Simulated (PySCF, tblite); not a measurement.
# C₃H₆GeN₂O: geometry, infrared bands and NMR shifts

Wanted: the infrared bands and NMR shifts of C₃H₆GeN₂O (`N#[C][GeH2][CH2]NC=O`), by calculation.

The runs use tblite 0.8.0 and PySCF 2.14.0, with density-fitted response routines of our own; the level of theory stands in each step. All values are computed, except where a source is named. Atoms are numbered from 0 throughout.

### Step 1. The starting structure

13 atoms, charge 0, multiplicity 1; geometry from: force field or distance geometry start.

Bonds of the start (Å): N0–C1 1.15, C1–Ge2 1.90, Ge2–C3 1.92, C3–N4 1.45, N4–C5 1.41, C5–O6 1.26, Ge2–H7 1.54, Ge2–H8 1.57, C3–H9 1.13, C3–H10 1.11, N4–H11 1.06, C5–H12 1.09.

### Step 2. Optimising the geometry with GFN2-xTB

The job: settings as JSON, then the geometry in Å.

```
{"job": {"kind": "relax", "xc": "GFN2-xTB", "basis": "xTB"}, "charge": 0, "multiplicity": 1}
N     -1.673600     2.663400     0.471400
C     -1.621000     1.570800     0.132600
Ge    -1.505800    -0.257800    -0.367000
C      0.061700    -0.509800    -1.449600
N      1.274800    -0.705200    -0.679100
C      1.800100     0.252900     0.219800
O      1.203700     1.352400     0.404800
H     -1.446200    -1.128600     0.899200
H     -2.743500    -0.674900    -1.236400
H     -0.017100    -1.420000    -2.111300
H      0.127800     0.354400    -2.142700
H      1.824600    -1.607300    -0.797000
H      2.710100     0.110200     0.795600
```

Started as:

```sh
> OMP_NUM_THREADS=1 python probes_run.py task.json out
```

The driver reads the jobs from task.json and runs them one after another.

The program printed:

```text
step      E/eV     max force
  0    -577.68748    4.034
  1    -577.95827    3.469
  2    -578.06626    1.304
  3    -578.10193    2.205
  4    -578.15754    1.025
  5    -578.19039    0.492
  6    -578.22425    0.496
  7    -578.23742    0.326
  8    -578.24534    0.259
  9    -578.25604    0.352
 10    -578.26605    0.352
 11    -578.27596    0.287
 12    -578.28688    0.312
 13    -578.30181    0.372
 14    -578.31870    0.352
 15    -578.33120    0.267
 16    -578.33974    0.250
 17    -578.34655    0.236
 18    -578.35357    0.248
 19    -578.36135    0.248
 20    -578.37009    0.266
 21    -578.37991    0.328
 22    -578.39128    0.353
 23    -578.40292    0.308
 24    -578.41195    0.291
 25    -578.42021    0.392
 26    -578.42781    0.276
 27    -578.44132    0.434
 28    -578.45151    0.535
 29    -578.46177    0.336
 30    -578.46654    0.158
 31    -578.46956    0.179
 32    -578.47281    0.269
 33    -578.47716    0.282
 34    -578.48091    0.229
 35    -578.48353    0.168
 36    -578.48565    0.184
 37    -578.48813    0.170
 38    -578.49047    0.161
 39    -578.49322    0.171
 40    -578.49620    0.161
 41    -578.49948    0.200
 42    -578.50301    0.182
 43    -578.50711    0.156
 44    -578.51207    0.200
 45    -578.51792    0.251
 46    -578.52422    0.297
 47    -578.53047    0.262
 48    -578.53569    0.187
 49    -578.53481    0.533
 50    -578.54151    0.185
 51    -578.54335    0.155
 52    -578.54650    0.259
 53    -578.54849    0.174
 54    -578.55116    0.165
 55    -578.55489    0.097
 56    -578.55588    0.100
 57    -578.55654    0.075
 58    -578.55711    0.081
 59    -578.55786    0.074
 60    -578.55842    0.063
 61    -578.55879    0.049
 62    -578.55895    0.044
 63    -578.55917    0.042
 64    -578.55951    0.052
 65    -578.56014    0.072
 66    -578.56085    0.079
 67    -578.56147    0.066
 68    -578.56189    0.052
 69    -578.56223    0.054
 70    -578.56263    0.049
 71    -578.56316    0.074
 72    -578.56380    0.086
 73    -578.56449    0.113
 74    -578.56517    0.076
 75    -578.56575    0.120
 76    -578.56632    0.075
 77    -578.56692    0.098
 78    -578.56769    0.083
 79    -578.56846    0.140
 80    -578.56938    0.101
 81    -578.57036    0.138
 82    -578.57183    0.142
 83    -578.57311    0.228
 84    -578.57467    0.124
 85    -578.57595    0.131
 86    -578.57830    0.145
 87    -578.58069    0.231
 88    -578.58171    0.214
 89    -578.58284    0.197
 90    -578.58481    0.100
 91    -578.58618    0.323
 92    -578.58744    0.187
 93    -578.58735    0.181
 94    -578.58879    0.071
 95    -578.58909    0.089
 96    -578.58943    0.067
 97    -578.59017    0.057
 98    -578.59059    0.064
 99    -578.59111    0.058
100    -578.59142    0.057
101    -578.59160    0.049
102    -578.59170    0.035
103    -578.59182    0.026
104    -578.59195    0.037
105    -578.59204    0.038
106    -578.59217    0.036
107    -578.59227    0.028
108    -578.59234    0.015
109    -578.59238    0.022
110    -578.59240    0.023
111    -578.59242    0.024
112    -578.59245    0.023
113    -578.59248    0.019
114    -578.59250    0.014
115    -578.59251    0.008
```

The steps of the relaxation: (not every step is listed)

```tsv
step	energy from step 0 (eV)	largest force (eV/Å)
0	0.0000	4.0341
1	-0.2708	3.4687
2	-0.3788	1.3039
3	-0.4144	2.2054
4	-0.4701	1.0248
5	-0.5029	0.4921
6	-0.5368	0.4963
7	-0.5499	0.3256
8	-0.5579	0.2588
18	-0.6661	0.2481
28	-0.7640	0.5349
38	-0.8030	0.1613
48	-0.8482	0.1867
58	-0.8696	0.0812
68	-0.8744	0.0525
78	-0.8802	0.0832
88	-0.8942	0.2144
98	-0.9031	0.0640
108	-0.9049	0.0151
110	-0.9049	0.0234
111	-0.9049	0.0237
112	-0.9050	0.0232
113	-0.9050	0.0188
114	-0.9050	0.0140
115	-0.9050	0.0075
```

Close pairs (by a distance rule), those that changed most:

```tsv
bond	before (Å)	after (Å)	change (Å)
Ge2–C3	1.922	2.011	+0.089
N4–C5	1.415	1.331	-0.084
N4–H11	1.063	1.008	-0.055
C5–O6	1.264	1.213	-0.051
Ge2–H7	1.538	1.491	-0.047
Ge2–H8	1.569	1.527	-0.042
C3–H9	1.128	1.096	-0.032
C3–H10	1.110	1.093	-0.017
```

The final coordinates are the input of the step that follows.

### Step 3. Vibrational analysis with GFN2-xTB

The job: settings as JSON, then the geometry in Å.

```
{"job": {"kind": "ir", "xc": "GFN2-xTB", "basis": "xTB"}, "charge": 0, "multiplicity": 1}
N     -1.317802     2.858866     0.188523
C     -1.366445     1.723216     0.056075
Ge    -1.428367    -0.168354    -0.236504
C      0.098538    -0.753035    -1.407205
N      1.392028    -0.337196    -0.924207
C      1.556516     0.041680     0.340994
O      0.659875     0.057073     1.158450
H     -1.735889    -0.926469     1.009781
H     -2.630353    -0.309889    -1.167775
H      0.069688    -1.844586    -1.501778
H     -0.057122    -0.336799    -2.406086
H      2.170753    -0.343929    -1.564430
H      2.584191     0.339906     0.594492
```

The program printed:

```text
mode    cm-1     km/mol
  1      45.5      8.84
  2      85.5      3.10
  3     111.8      4.22
  4     190.7     56.41
  5     284.3      4.85
  6     301.5      6.88
  7     320.3     55.08
  8     353.7     14.13
  9     472.4     17.19
 10     515.4     81.43
 11     522.6      6.80
 12     558.1     11.75
 13     573.5     46.74
 14     694.9    122.10
 15     744.7    131.21
 16     817.1     57.83
 17     862.4    175.53
 18     918.4      8.09
 19    1012.8      9.14
 20    1176.5     21.68
 21    1195.7      2.35
 22    1215.7      9.65
 23    1342.2      0.76
 24    1419.6     59.96
 25    1459.5     13.60
 26    1718.0    475.69
 27    1845.5    442.50
 28    2057.3    285.67
 29    2342.5     40.49
 30    2847.4    103.00
 31    2896.8     44.24
 32    2943.8     29.00
 33    3437.6      8.20
```

Which atoms move in the most intense modes:

```tsv
cm⁻¹	km/mol	atoms
515	81.4	H11 44 %, H7 19 %, H8 18 %
695	122.1	H8 71 %
745	131.2	H9 28 %, C3 22 %, H10 21 %, H7 12 %
862	175.5	H7 52 %, H8 46 %
1718	475.7	C5 63 %, O6 31 %
1846	442.5	H8 98 %
2057	285.7	H7 98 %
2847	103.0	H12 94 %
```

### Step 4. Shielding tensors: PBE0/pcSseg-1

Same as in step 3 but for these lines:

```diff
@@ -1,2 +1,2 @@
-{"job": {"kind": "ir", "xc": "GFN2-xTB", "basis": "xTB"}, "charge": 0, "multiplicity": 1}
+{"job": {"kind": "nmr", "xc": "PBE0", "basis": "pcSseg-1"}, "charge": 0, "multiplicity": 1}
 N     -1.317802     2.858866     0.188523
```

Method: GIAO PBE0/pcSseg-1 NMR shielding, non-relativistic, gas phase.

The program printed:

```text
coarse grid: 53208 points
cycle   1  E = -2378.6051501191  dE =  3.848e-01  |g| = 1.189e+00  |ddm| = 3.430e+00
cycle   2  E = -2378.0155693675  dE =  5.896e-01  |g| = 2.050e+00  |ddm| = 2.198e+00
cycle   3  E = -2378.7558732458  dE = -7.403e-01  |g| = 4.442e-01  |ddm| = 1.777e+00
cycle   4  E = -2378.7889698088  dE = -3.310e-02  |g| = 9.978e-02  |ddm| = 3.133e-01
cycle   5  E = -2378.7901665010  dE = -1.197e-03  |g| = 3.152e-02  |ddm| = 7.655e-02
cycle   6  E = -2378.7903700376  dE = -2.035e-04  |g| = 8.480e-03  |ddm| = 2.442e-02
cycle   7  E = -2378.7903816966  dE = -1.166e-05  |g| = 1.916e-03  |ddm| = 5.541e-03
cycle   8  E = -2378.7903820687  dE = -3.721e-07  |g| = 1.455e-03  |ddm| = 2.141e-03
final grid: 112088 points
cycle   9  E = -2378.7903685119  dE =  2.088e-06  |g| = 3.461e-03  |ddm| = 2.817e-03
cycle  10  E = -2378.7903560913  dE =  1.242e-05  |g| = 8.363e-03  |ddm| = 6.264e-03
cycle  11  E = -2378.7903710722  dE = -1.498e-05  |g| = 1.099e-04  |ddm| = 4.450e-03
cycle  12  E = -2378.7903710736  dE = -1.383e-09  |g| = 1.100e-05  |ddm| = 6.914e-05
cycle  13  E = -2378.7903710736  dE = -4.547e-12  |g| = 9.293e-06  |ddm| = 1.329e-05
converged SCF energy = -2378.7903710736

GIAO shielding tensors (ppm)
atom      isotropic    diamagn.    paramagn.     s11        s22        s33       span
  0 N      -89.095     338.237    -427.333   -302.506   -264.191    299.412    601.917
  1 C       62.950     263.122    -200.172    -55.306    -46.852    291.007    346.313
  2 Ge    1530.517    2752.365   -1221.848   1439.264   1519.864   1632.422    193.158
  3 C      159.775     249.063     -89.288    134.585    159.550    185.192     50.607
  4 N      138.799     328.888    -190.089     41.287    166.533    208.578    167.291
  5 C       20.966     247.633    -226.667    -65.747     32.605     96.040    161.787
  6 O      -60.684     402.550    -463.235   -357.074   -159.220    334.241    691.315
  7 H       26.392      27.776      -1.384     19.816     21.574     37.787     17.970
  8 H       27.312      26.910       0.402     20.896     21.811     39.229     18.333
  9 H       29.085      29.405      -0.320     23.186     27.478     36.592     13.406
 10 H       28.937      29.869      -0.932     24.303     27.777     34.731     10.428
 11 H       26.570      31.858      -5.288     20.788     26.389     32.533     11.745
 12 H       23.601      27.826      -4.225     19.873     23.238     27.692      7.819
```

It took 55 s on 1 thread of Arm Neoverse N1, shared host; peak memory 0.73 GiB.

Shifts follow as δ = σ(reference) − σ, with reference shieldings (ppm) from runs at the same level and on the same kind of geometry: ¹H TMS 31.72, ¹³C TMS 186.9, ¹⁵N NH3 267.7, ¹⁷O H2O 336.1, ⁷³Ge GeMe4 1331. The references are single molecules in the gas phase, so shifts against H2O, NH3, PH3, H3PO4 or CFCl3 are not on the usual liquid scales and can be off by tens of ppm. Atoms listed in one row are averaged.

```tsv
atoms	environment	σ (ppm)	δ (ppm)
C5	amide carbonyl carbon	21.0	166.0
C1	nitrile carbon	62.9	124.0
C3	sp3 CH2 bonded to Ge and N	159.8	27.1
H12	hydrogen on an amide carbonyl carbon	23.60	8.12
H11	hydrogen on an amide-type nitrogen	26.57	5.15
H7, H8	hydrogen on a germanium bonded to 2 C	26.85	4.86
H9, H10	hydrogen on an sp3 CH2 bonded to Ge and N	29.01	2.71
N0	nitrile nitrogen	-89.1	356.8
N4	amide-type nitrogen	138.8	128.9
Ge2	germanium bonded to 2 C, 2 H	1531	-200
O6	amide-type carbonyl oxygen	-60.7	396.8
```

The run also stored atomic charges by several schemes (e):

```tsv
atoms	Mulliken	IAO	Hirshfeld	ESP fit
N0	-0.24	-0.22	-0.22	-0.43
C1	-0.17	-0.12	-0.04	0.24
Ge2	0.50	0.68	0.37	0.30
C3	-0.26	-0.40	-0.09	0.07
N4	-0.47	-0.31	-0.09	-0.49
C5	0.46	0.30	0.14	0.48
O6	-0.46	-0.47	-0.23	-0.49
```

Mayer bond orders: N0–C1 2.97, C1–Ge2 0.77, Ge2–C3 0.92, C3–N4 0.91, N4–C5 1.24, C5–O6 1.75.

The fields below are evaluated on a grid from the run's orbitals.

Frontier orbitals at PBE0/pcSseg-1, with the share of their density that lies nearest to each atom:

```tsv
orbital	energy (eV)	lies on
HOMO	-7.96	O6 41 %; N4 19 %; H8 11 %
LUMO	-0.05	C5 29 %; O6 17 %; C1 10 %
```

ELF in a plane through or near 4 of the atoms.

Ten even steps from ' ' (0.00) to '@' (1.00):
```
                                                        
                                                        
                                                        
                                                        
          --##%%++      ..::        ......              
        --@@@@@@@@++::::==++==    ..::----::..          
        **@@@@@@@@%%++**##****..  ::==++==--..          
        --@@@@@@@@--::######**..  --++**++--::          
            ..--++--::======::....--==++==..            
              --**%%##--    ......--::..::..            
            ::++##%%##--..--++..++****..::::..          
          ..::**####**====##%%::--****..++**++::        
              ......--########++::..--%%@@@@@@%%--      
                  ::%%@@@@%%**::::--##@@@@@@@@%%==      
                  **@@@@@@@@**    ::**@@@@@@@@**..      
                  ++%%@@@@%%--      ::**##**==          
                    ::++++::                            
                                                        
                                                        
                                                        
```
The map spans 9.9 Å across and 9.3 Å up, centred on the molecule. Atoms in the plane (x, y in Å): Ge2 (1.3, -0.4), C5 (-1.4, 1.0), H9 (-0.7, -2.0), H12 (-2.3, 1.7).

log10 of the density (e/Å³) in the same plane.

Ten even steps from ' ' (-4.0) to '@' (2.3):
```
                                                        
                                                        
              ....                ..........            
        ....::::::::::::::::::....::::::::::....        
      ....::------------------::::--------::::....      
      ::--====++++++++++++++====----======----::..      
    ..::--==++**************++==============--::::..    
    ..::--==++****##%%******++====++++++====--::::..    
      ..::--==++****##****++++++++++++++++==--::::..    
      ..::--==++++****++++++++++**##**++++==--::::..    
      ..::--==++++****++++++++**##@@%%**++====--::..    
      ..::--==++++****++++******##@@%%**++++==--::....  
        ..::--======++********++++++++****++==----....  
          ..::----==++******++++==++++++++++==--::....  
            ..::--==++****++++==--============--::..    
              ..::--========----::::--------::::..      
              ....::--------::::..::::::::::....        
                  ....::::......  ..........            
                                                        
                                                        
```
The map spans 9.9 Å across and 9.3 Å up, centred on the molecule. Atoms in the plane (x, y in Å): Ge2 (1.3, -0.4), C5 (-1.4, 1.0), H9 (-0.7, -2.0), H12 (-2.3, 1.7).

On the surface of density 0.002 e/bohr³ the electrostatic potential runs from -2.00 V near N0 to 2.52 V near H11.

### Step 5. What came out

| quantity | value |
| --- | --- |
| strongest single infrared mode (GFN2-xTB) | 1718 cm⁻¹, 476 km/mol |
| zero-point energy (GFN2-xTB) | 53.3 kcal/mol |
| ¹³C shifts against TMS (PBE0/pcSseg-1) | 166.0, 124.0, 27.1 ppm |
| ¹H shifts against TMS (PBE0/pcSseg-1, means over atoms taken as alike) | 8.12, 5.15, 4.86, 2.71 ppm |
| ¹⁵N shifts against NH3 (PBE0/pcSseg-1) | 356.8, 128.9 ppm |
| ⁷³Ge shifts against GeMe4 (PBE0/pcSseg-1) | -200 ppm |
| ¹⁷O shifts against H2O (PBE0/pcSseg-1) | 396.8 ppm |
| surface potential, least and greatest | -2.00 V and 2.52 V |

In words: The optimisation took 115 steps and gained 0.905 eV; among the close pairs (by a distance rule), Ge2–C3 changed most, from 1.922 to 2.011 Å. No mode is imaginary among the 33: a minimum at this level. The strongest single mode, at 1718 cm⁻¹, moves mainly C5. GFN2-xTB is a fitted tight-binding method: band positions and strengths are rough. Its intensities can rank the bands wrongly. At PBE0/pcSseg-1: Shielding is most anisotropic at O6 (span 691 ppm, paramagnetic term -463 ppm). Spin-orbit coupling is left out, which matters for shieldings and couplings at and beside the heavy atoms.
